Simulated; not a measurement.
# Si24H8O slab: relaxing the atoms and phonons, part 2 of 2

Aim: for Si24H8O slab, 2 runs in a chain (relaxing the atoms and phonons).

DFT r2SCAN, scalar-relativistic, plane waves, PAW. Earlier steps stand in the parts before.

### 3 Phonons

It takes the final geometry of step 2.

input.yaml

```yaml
crystal:
  lattice:
    - [7.680594, 0.0, 0.0]
    - [3.840297, 6.651589, 0.0]
    - [0.0, 0.0, 25.055076]
  atoms:
    - { symbol: Si, position: [0.0, 0.0, 0.359209] }
    - { symbol: Si, position: [0.5, 0.0, 0.359209] }
    - { symbol: Si, position: [0.0, 0.5, 0.359209] }
    - { symbol: Si, position: [0.5, 0.5, 0.359209] }
    - { symbol: Si, position: [0.166667, 0.166667, 0.390496] }
    - { symbol: Si, position: [0.666667, 0.166667, 0.390496] }
    - { symbol: Si, position: [0.166667, 0.666667, 0.390496] }
    - { symbol: Si, position: [0.666667, 0.666667, 0.390496] }
    - { symbol: Si, position: [0.1663026906, 0.1675641224, 0.4842240287] }
    - { symbol: Si, position: [0.6661475309, 0.1676726118, 0.4842178235] }
    - { symbol: Si, position: [0.1663990776, 0.667192124, 0.4839933537] }
    - { symbol: Si, position: [0.6697526484, 0.6606360322, 0.4849091432] }
    - { symbol: Si, position: [-0.1628305867, 0.3257892338, 0.5192154459] }
    - { symbol: Si, position: [0.332694981, 0.3346022136, 0.5155881881] }
    - { symbol: Si, position: [-0.167874845, 0.8341025542, 0.5142809615] }
    - { symbol: Si, position: [0.333912052, 0.8339302277, 0.5142752437] }
    - { symbol: Si, position: [-0.181790788, 0.3638417622, 0.6145781144] }
    - { symbol: Si, position: [0.3289893361, 0.3415579454, 0.6093179854] }
    - { symbol: Si, position: [-0.1735169496, 0.8428424654, 0.6072074482] }
    - { symbol: Si, position: [0.3310492296, 0.8419745414, 0.6072032605] }
    - { symbol: Si, position: [0.029932499, -0.0596601361, 0.6504878329] }
    - { symbol: Si, position: [0.4957061302, 0.008078149, 0.6399431858] }
    - { symbol: Si, position: [-0.0042559218, 0.5180725534, 0.6393289806] }
    - { symbol: Si, position: [0.4865115696, 0.5172230706, 0.6393535871] }
    - { symbol: H, position: [0.0781129571, -0.1564270649, 0.7040600068] }
    - { symbol: H, position: [0.4987470487, 0.0020877929, 0.6995040189] }
    - { symbol: H, position: [-0.0051158694, 0.5229147166, 0.6988956075] }
    - { symbol: H, position: [0.4823388736, 0.5222822757, 0.6989197041] }
    - { symbol: H, position: [0.0, 0.0, 0.299341] }
    - { symbol: H, position: [0.5, 0.0, 0.299341] }
    - { symbol: H, position: [0.0, 0.5, 0.299341] }
    - { symbol: H, position: [0.5, 0.5, 0.299341] }
    - { symbol: O, position: [-0.0903603816, 0.1824751805, 0.6598276595] }
scf:
  occupations: { method: fixed }
output: {}
hamiltonian:
  xc: r2scan
kpoints:
  mp_grid: { grid: [3, 3, 1] }
efield:
  axis: 3
  dipole_correction: true
phonons:
  method: fd
  supercell: [1, 1, 1]
  amplitude: 0.015
  rigid_motions: translations
  displaced_sites: [16, 18, 19, 20, 24, 32]
```

Launch:

```
$ dft run input.yaml --threads 8 --pin off --max-ram 15360MiB --backend cpu --events-out ev --progress --plain --runs-dir out
```

Log (excerpt; [...] marks lines left out):

```text
Warning: RAYON_NUM_THREADS=8 ignored (pool sized by the plan → 8); use --threads N
[...]
Pseudopotentials: kind: paw
Pseudopotential: Si, paw, valence charge 4, recommended cutoff 500 eV (meta_gga), Si.paw
Pseudopotential: H, paw, valence charge 1, recommended cutoff 500 eV (meta_gga), H.paw
Pseudopotential: O, paw, valence charge 6, recommended cutoff 500 eV (meta_gga), O.paw
Functional definition: r2SCAN
[...]
Crystal: 33 atoms, lattice volume = 1280.018 Å³
Basis set: ecut = 500 eV, 32413 PW (Γ), exchange–correlation on 300×300×960 points (125 copies of the dense FFT grid, shifted against one another)
Bands: 88, of which v1, the nominal top of the filled ones, is band 55 counted from 1 (54 counted from 0)
Symmetry: 1 space group operations
k-points: 5 of 9 (time reversal used)
[...]
  force constants formed among 6 of 33 sites (Si 16, Si 18, Si 19, Si 20, H 24, O 32); the other 27 at rest. The modes move the named sites alone.
  the frequencies, the zero-point energy and the sums are of the block with the acoustic sum rule laid on its rows. Row sums over every site: 1.7e-4 eV/Å² at the most
  transpose residual: 7.0e-3 eV/Å²
  largest component of a force at the reference: 6.0e-3 eV/Å on a named site, 2.6e-1 eV/Å on a site at rest
  frequencies among the named sites at Γ of the cell (cm⁻¹): 148.11 171.13 186.15 219.56 268.22 367.35 377.08 383.10 387.43 397.58 430.91 466.60 510.38 663.79 682.28 815.00 1009.62 2183.84
  unstable modes among the named sites: 0
  frequencies as built, with no sum rule (cm⁻¹): 148.11 171.13 186.15 219.56 268.22 367.35 377.08 383.10 387.43 397.58 430.91 466.60 510.38 663.79 682.28 814.99 1009.62 2183.84
  zero-point energy: 0.599348 eV/cell   skipped modes (ω ≤ 0): 0
  not written: the harmonic force-constant file, the file of eigenvectors (these modes' are written with the force constants), the density of states and the dispersion, which are of every site
```

Wall time 5.7 min (8 threads of AMD EPYC 9R45 (Zen 5), shared host); peak memory 7.1 GiB.

### 4 Results

This closing draws on all 2 parts.

```
step  energy (eV)  gap on the mesh (eV)  time
   2   -16033.216                  1.30  57 s
```

| quantity | value |
| --- | --- |
| local modes (step 3) | 398, 431, 467, 510, 664, 682, 815, 1010, 2184 cm⁻¹ |

The modes of step 3 move 6 of the 33 atoms alone, the rest held, so they are local, harmonic estimates and the soft ones are least sound.

The gaps are Kohn-Sham values of a semilocal functional, not quasiparticle or optical gaps. Such gaps usually fall short of the measured ones.
